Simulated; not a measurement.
# CdHg3O4: the cost of one run

Program: an electronic-structure code. Level of theory: DFT PBE, scalar-relativistic, plane waves, PAW. These are calculated values, not measurements.

1 further run of the same task is left out (it didn't finish). Runs told in other sessions of the task aren't counted.

## 1. The system as given

Symmetry: I4/mmm, No. 139, tetragonal system. Conventional cell: a = 4.801 Å, b = 4.801 Å, c = 10.162 Å, α = 90.00°, β = 90.00°, γ = 90.00°. Cd (site symmetry 4/mmm) has 6 O at 2.38 to 2.40 Å in its first shell of neighbours. Around Hg (site symmetry -4m2) lie 6 O at 2.41 to 2.54 Å. Hg (site symmetry 4/mmm) has 6 O at 2.40 to 2.70 Å in its first shell of neighbours. Around O (site symmetry mmm) lie 2 Cd at 2.40 Å and 4 Hg at 2.40 to 2.54 Å. Around O (site symmetry 4mm) lie 1 Cd at 2.38 Å and 5 Hg at 2.41 to 2.70 Å.

Structure file:

```
Cd Hg O
1.0
    -2.40050    2.40050    5.08105
     2.40050   -2.40050    5.08105
     2.40050    2.40050   -5.08105
Cd Hg O
1 3 4
Direct
  0.00000 0.00000 0.00000
  0.75000 0.25000 0.50000
  0.25000 0.75000 0.50000
  0.50000 0.50000 0.00000
  0.50000 0.00000 0.50000
  0.00000 0.50000 0.50000
  0.23438 0.23438 0.00000
  0.76562 0.76562 0.00000
```

It is the end of an earlier relaxation with the same method, from a generated guess; it is a trial structure. At a tolerance of 0.05 Å it has space group I4/mmm (No. 139); it has 14.64 Å³/atom, an uncorrected energy of -0.35 eV/atom over the elements.

## 2. Static run: bands, density of states and charges

Contents of input.yaml:

```yaml
crystal:
  lattice:
    - [-2.4004967453, 2.4004967453, 5.0810470292]
    - [2.4004967453, -2.4004967453, 5.0810470292]
    - [2.4004967453, 2.4004967453, -5.0810470292]
  atoms:
    - { symbol: Cd, position: [0.0, 0.0, 0.0] }
    - { symbol: Hg, position: [0.75, 0.25, 0.5] }
    - { symbol: Hg, position: [0.25, 0.75, 0.5] }
    - { symbol: Hg, position: [0.5, 0.5, 0.0] }
    - { symbol: O, position: [0.5, 0.0, 0.5] }
    - { symbol: O, position: [0.0, 0.5, 0.5] }
    - { symbol: O, position: [0.2343787887, 0.2343787887, 0.0] }
    - { symbol: O, position: [0.7656212113, 0.7656212113, 0.0] }
basis:
  ecutwfc: 420
kpoints:
  mp_grid: { grid: [12, 12, 12] }
  band_path:
    path:
      - [[0.0, 0.0, 0.0], [0.0, 0.0, 0.5], [0.25, 0.25, 0.25], [0.0, 0.5, 0.0], [0.0, 0.0, 0.0], [0.5, 0.5, -0.5], [0.30580021, 0.69419979, -0.30580021]]
      - [[-0.30580021, 0.30580021, 0.30580021], [0.0, 0.0, 0.0]]
      - [[0.0, 0.0, 0.5], [-0.11160042, 0.11160042, 0.5]]
      - [[0.5, 0.5, -0.11160042], [0.5, 0.5, -0.5]]
    npoints: 14
hamiltonian:
  xc: pbe
scf:
  occupations: { method: gaussian, width: 0.1 }
  n_extra_bands: 20
output:
  forces: true
  stress: true
  eigenvalues: true
  populations: true
  dos: { projected: true, de: 0.02, nscf_kmesh: { grid: [15, 15, 15] } }
  bader: true
  write_density: true
  write_potential: true
  elf: true
  volumetric_format: npy
```

On the command line:

```console
$ dft run input.yaml --threads 1 --pin off --max-ram 2560MiB --backend cpu --events-out ev --progress --plain --runs-dir out
```

**Question.** How long does this run take on 1 thread of Intel Xeon at 2.50GHz (Skylake/Cascade Lake), shared host, and how much memory does it need?

About 8.4 min, with a peak of 1.7 GiB.
